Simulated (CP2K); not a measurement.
# TcHO3 (TcO3H) at GFN1-xTB

Aim: the energy difference between two shapes of TcHO3 (TcO3H) at GFN1-xTB, from 2 runs. Input form: an ASE script.

Program for the calculation: CP2K 2026.2.

2 further runs of the same task are left out: 1 that didn't finish, 1 set aside as unsound or not needed.

### 1 The molecule

The species is TcHO3 (5 atoms), meant as a singlet with charge 0. SMILES: `[H][Tc](=[O])(=[O])=[O]`. Geometry: a GFN2-xTB relaxation, a rough one for these elements and not checked as a minimum.

Bond lengths: Tc1–O2 1.628 Å, Tc1–O3 1.628 Å, Tc1–O4 1.628 Å, Tc1–H5 1.564 Å. Angles: O2–Tc1–O3 118.2°, O2–Tc1–O4 118.2°, O3–Tc1–O4 118.2°, O2–Tc1–H5 97.8°, O3–Tc1–H5 97.7°, O4–Tc1–H5 97.8°.

### 2 Energy and forces at GFN1-xTB

The input, job.py:

```python
import numpy as np
from ase import Atoms
from ase.calculators.cp2k import CP2K

atoms = Atoms(['Tc', 'O', 'O', 'O', 'H'],
              positions=[(0.084760, 0.147560, 0.061530),
                         (-0.070750, -0.156240, 1.653690),
                         (1.530740, -0.123780, -0.636440),
                         (-0.896810, 1.260190, -0.609470),
                         (-0.647950, -1.127730, -0.469320)])
atoms.set_cell([14.4, 14.4, 14.3])
atoms.center()
template = """
&FORCE_EVAL
   METHOD QS
   &DFT
      CHARGE 0
      MULTIPLICITY 1
      &QS
         METHOD XTB
         EPS_DEFAULT 1.0E-10
         &XTB
            GFN_TYPE TBLITE
            &TBLITE
               METHOD GFN1
            &END TBLITE
            CHECK_ATOMIC_CHARGES F
         &END XTB
      &END QS
      &POISSON
         PERIODIC NONE
         POISSON_SOLVER ANALYTIC
      &END POISSON
      &SCF
         SCF_GUESS ATOMIC
         EPS_SCF 1.0E-06
         MAX_SCF 150
         ADDED_MOS 8
         &DIAGONALIZATION
            ALGORITHM STANDARD
         &END DIAGONALIZATION
         &MIXING
            METHOD DIRECT_P_MIXING
            ALPHA 0.4
         &END MIXING
      &END SCF
      &PRINT
         &MOMENTS
            PERIODIC F
            REFERENCE COM
            MAX_MOMENT 1
         &END MOMENTS
         &MO ON
            ENERGIES T
            OCCUPATION_NUMBERS T
            NDIGITS 6
            &EACH
               QS_SCF 0
            &END EACH
            ADD_LAST NUMERIC
         &END MO
         &HIRSHFELD OFF
         &END HIRSHFELD
      &END PRINT
   &END DFT
   &SUBSYS
   &END SUBSYS
&END FORCE_EVAL
"""
calc = CP2K(command="cp2k.psmp -s", label="qs", inp=template, basis_set=None, basis_set_file=None, potential_file=None, pseudo_potential=None, xc=None, cutoff=None, max_scf=None, charge=None, uks=False,
            force_eval_method=None, print_level="LOW", poisson_solver=None, stress_tensor=False)
atoms.calc = calc
e = atoms.get_potential_energy()
f = atoms.get_forces()
print(f"energy = {e:.6f} eV")
print("forces (eV/angstrom):")
for s, v in zip(atoms.get_chemical_symbols(), f):
    print(f"{s:2s} {v[0]:10.5f} {v[1]:10.5f} {v[2]:10.5f}")
```

Started as:

```sh
$ OMP_NUM_THREADS=1 python job.py
```

The log of the run:

```text
energy = -460.708097 eV
forces (eV/angstrom):
Tc   -0.14440   -0.25124   -0.10912
O     0.15055    0.27823   -0.72577
O    -0.63578    0.26274    0.39734
O     0.55655   -0.41742    0.38412
H     0.07308    0.12769    0.05343
```

qs.out:

```text
CP2K| version string:                                       CP2K version 2026.2
 CP2K| Input file name                                                    qs.inp

 GLOBAL| Basis set file name                                           BASIS_SET
 GLOBAL| Potential file name                                           POTENTIAL
 GLOBAL| Coordinate file name                                      __STD_INPUT__
 GLOBAL| Method name                                                        CP2K
 GLOBAL| Project name                                                         qs
 GLOBAL| Run type                                                   ENERGY_FORCE
 GLOBAL| FFT library                                                       FFTW3
 GLOBAL| Diagonalization library                                       ScaLAPACK
 GLOBAL| Global print level                                                  LOW
 GLOBAL| Total number of message passing processes                             1
 GLOBAL| Number of threads for this process                                    1
 GLOBAL| CPU model name                                                  UNKNOWN

 GENERATE|  Preliminary Number of Bonds generated:                             0
 GENERATE|  Achieved consistency in connectivity generation.

 *** WARNING in qs_kind_types.F:2330 :: Information provided in the input ***
 *** file regarding BASIS for KIND <Tc> will be ignored!                  ***

 *** WARNING in qs_kind_types.F:2330 :: Information provided in the input ***
 *** file regarding BASIS for KIND <O> will be ignored!                   ***

 *** WARNING in qs_kind_types.F:2330 :: Information provided in the input ***
 *** file regarding BASIS for KIND <H> will be ignored!                   ***

                  #####   #####        #     #   #     #       #
                 #     # #     #      #    ##### #     #   # #####  ####
                 #     # #           #       #   ###   #       #   #    #
                 #     #  #####     #        #   #  #  #   #   #   ######
                 #   # #       #   #         #   #   # #   #   #   #
                 #    #  #     #  #          #   #  #  # # #   #    #   #
                  #### #  #####  #           #   ###   ##  #   #     ###

                                   GFN1-xTB
                                 Version 0.0

 TOTAL NUMBERS AND MAXIMUM NUMBERS

  Total number of            - Atomic kinds:                                   3
                             - Atoms:                                          5
                             - Shell sets:                                    11
                             - Shells:                                        11
                             - Primitive Cartesian functions:                 63
                             - Cartesian basis functions:                     24
                             - Spherical basis functions:                     23

  Maximum angular momentum of the orbital basis functions:                     2

 SCF PARAMETERS         Density guess:                                    ATOMIC
                        --------------------------------------------------------
                        max_scf:                                             150
                        max_scf_history:                                       0
                        max_diis:                                              4
                        --------------------------------------------------------
                        eps_scf:                                        1.00E-06
                        eps_scf_history:                                0.00E+00
                        eps_diis:                                       1.00E-01
                        eps_eigval:                                     1.00E-05
                        --------------------------------------------------------
                        level_shift [a.u.]:                             0.000000
                        added MOs                                        10    0
                        --------------------------------------------------------
                        Mixing method:                           DIRECT_P_MIXING
                        --------------------------------------------------------
                        Smear method:                                FERMI_DIRAC
                        Electronic temperature [K]:                        300.0
                        Electronic temperature [a.u.]:                  9.50E-04
                        Accuracy threshold:                             1.00E-06
                        --------------------------------------------------------
                        No outer SCF

 Extrapolation method: initial_guess

 Number of electrons:                                                         26
 Number of occupied orbitals:                                                 13
 Number of molecular orbitals:                                                23

 Number of orbital functions:                                                 23
 Number of independent orbital functions:                                     23

 SCF WAVEFUNCTION OPTIMIZATION

  Step     Update method      Time    Convergence         Total energy    Change
  ------------------------------------------------------------------------------
     1 TBLite/Diag 0.40E+00    0.0     2.61067187       -28.9976139225 -2.90E+01
     2 TBLite/Diag 0.40E+00    0.0     2.64706654       -10.9293692026  1.81E+01
     3 TBLite/Diag 0.40E+00    0.0     0.35754021       -15.1395331936 -4.21E+00
     4 TBLite/Diag 0.40E+00    0.0     0.21671574       -16.5262747248 -1.39E+00
     5 TBLite/Diag 0.40E+00    0.0     0.43261268       -16.8435638924 -3.17E-01
     6 TBLite/Diag 0.40E+00    0.0     0.24892578       -16.9180514794 -7.45E-02
     7 TBLite/Diag 0.40E+00    0.0     0.03590114       -16.9392923675 -2.12E-02
     8 TBLite/Diag 0.40E+00    0.0     0.01890189       -16.9437590792 -4.47E-03
     9 TBLite/Diag 0.40E+00    0.0     0.01895663       -16.9456904121 -1.93E-03
    10 TBLite/Diag 0.40E+00    0.0     0.28206072       -16.7360017631  2.10E-01
    11 TBLite/Diag 0.40E+00    0.0     0.07577499       -16.8324362867 -9.64E-02
    12 TBLite/Diag 0.40E+00    0.0     0.05298605       -16.8853557504 -5.29E-02
    13 TBLite/Diag 0.40E+00    0.0     0.04438948       -16.9164063210 -3.11E-02
    14 TBLite/Diag 0.40E+00    0.0     0.01879228       -16.9260016699 -9.60E-03
    15 TBLite/Diag 0.40E+00    0.0     0.00844239       -16.9295235545 -3.52E-03
    16 TBLite/Diag 0.40E+00    0.0     0.00231278       -16.9304024801 -8.79E-04
    17 TBLite/Diag 0.40E+00    0.0     0.00088113       -16.9307269309 -3.24E-04
    18 TBLite/Diag 0.40E+00    0.0     0.00005102       -16.9307456948 -1.88E-05
    19 TBLite/Diag 0.40E+00    0.0     0.00002749       -16.9307359696  9.73E-06
    20 TBLite/Diag 0.40E+00    0.0     0.00006070       -16.9307139435  2.20E-05
    21 TBLite/Diag 0.40E+00    0.0     0.00000670       -16.9307115104  2.43E-06
    22 TBLite/Diag 0.40E+00    0.0     0.00000073       -16.9307117745 -2.64E-07

  *** SCF run converged in    22 steps ***

  Core Hamiltonian energy:                                    -17.18291599935726
  Repulsive potential energy:                                   0.10115640938180
  Electrostatic energy:                                         0.15251893763879
  Self-consistent dispersion energy:                            0.00000000000000
  Non-self consistent dispersion energy:                       -0.00147112217223
  Correction for halogen bonding:                               0.00000000000000
  Electronic entropic energy:                                  -0.00000000000000
  Fermi energy:                                                -0.49871040130428

  Total energy:                                               -16.93071177450890
  Total energy (extrapolated to T->0):                        -16.93071177450890

 TB_DIPOLE| Dipole type                                             non-periodic
 TB_DIPOLE| Ref. Point [Bohr]      13.22129575      13.85379987      12.70570435
 TB_DIPOLE| Moment [a.u.]          -0.39128969      -0.68094261      -0.28317993
 TB_DIPOLE| Moment [Debye]         -0.99455910      -1.73078330      -0.71977151
 TB_DIPOLE| Derivative [a.u.]       0.00000000       0.00000000       0.00000000

 MO| EIGENVALUES AND OCCUPATION NUMBERS
 MO|
 MO|  Index      Eigenvalue [a.u.]        Eigenvalue [eV]             Occupation
 MO|      1              -0.855745             -23.285994               2.000000
 MO|      2              -0.827929             -22.529086               2.000000
 MO|      3              -0.827925             -22.528989               2.000000
 MO|      4              -0.667165             -18.154485               2.000000
 MO|      5              -0.667159             -18.154330               2.000000
 MO|      6              -0.651843             -17.737538               2.000000
 MO|      7              -0.651831             -17.737229               2.000000
 MO|      8              -0.649154             -17.664366               2.000000
 MO|      9              -0.626511             -17.048241               2.000000
 MO|     10              -0.610283             -16.606635               2.000000
 MO|     11              -0.602807             -16.403206               2.000000
 MO|     12              -0.602805             -16.403151               2.000000
 MO|     13              -0.591878             -16.105828               2.000000
 MO|     14              -0.465144             -12.657212               0.000000
 MO|     15              -0.465107             -12.656215               0.000000
 MO|     16              -0.388655             -10.575835               0.000000
 MO|     17              -0.328819              -8.947620               0.000000
 MO|     18              -0.328778              -8.946493               0.000000
 MO|     19              -0.156735              -4.264968               0.000000
 MO|     20               0.052395               1.425744               0.000000
 MO|     21               0.052434               1.426814               0.000000
 MO|     22               0.122140               3.323605               0.000000
 MO|     23               0.796010              21.660523               0.000000
 MO| Sum:                                                              26.000000
 MO| E(Fermi):           -0.498710 a.u.        -13.570600 eV
 MO| Band gap:            0.126734 a.u.          3.448617 eV

 ENERGY| Total FORCE_EVAL ( QS ) energy [hartree]            -16.930711774508897

 -------------------------------------------------------------------------------
 -                                                                             -
 -                                T I M I N G                                  -
 -                                                                             -
 -------------------------------------------------------------------------------
 SUBROUTINE                       CALLS  ASD         SELF TIME        TOTAL TIME
                                MAXIMUM       AVERAGE  MAXIMUM  AVERAGE  MAXIMUM
 CP2K                                 1  1.0    0.059    0.059    0.116    0.116
 qs_forces                            1  2.0    0.000    0.000    0.041    0.041
 qs_energies                          1  3.0    0.000    0.000    0.039    0.039
 scf_env_do_scf                       1  4.0    0.000    0.000    0.035    0.035
 scf_env_do_scf_inner_loop           22  5.0    0.002    0.002    0.035    0.035
 qs_scf_new_mos                      22  6.0    0.000    0.000    0.028    0.028
 cp_dbcsr_plus_fm_fm_t               24  7.9    0.000    0.000    0.017    0.017
 calculate_dm_sparse                 23  7.0    0.000    0.000    0.017    0.017
 dbcsr_multiply_generic              24  8.9    0.001    0.001    0.013    0.013
 read_input                           1  2.0    0.005    0.005    0.008    0.008
 make_m2s                            48  9.9    0.000    0.000    0.007    0.007
 qs_init_subsys                       1  2.0    0.002    0.002    0.006    0.006
 copy_dbcsr_to_fm                    45  7.4    0.000    0.000    0.006    0.006
 qs_diis_b_step                      21  7.0    0.000    0.000    0.005    0.005
 dbcsr_complete_redistribute         93  9.2    0.002    0.002    0.005    0.005
 -------------------------------------------------------------------------------

 -------------------------------------------------------------------------------
```

Run time: 1.2 s. Hardware: 1 thread of Arm Neoverse N1, shared host; peak memory 0.14 GiB.

(Continued in part 2 of 2.)
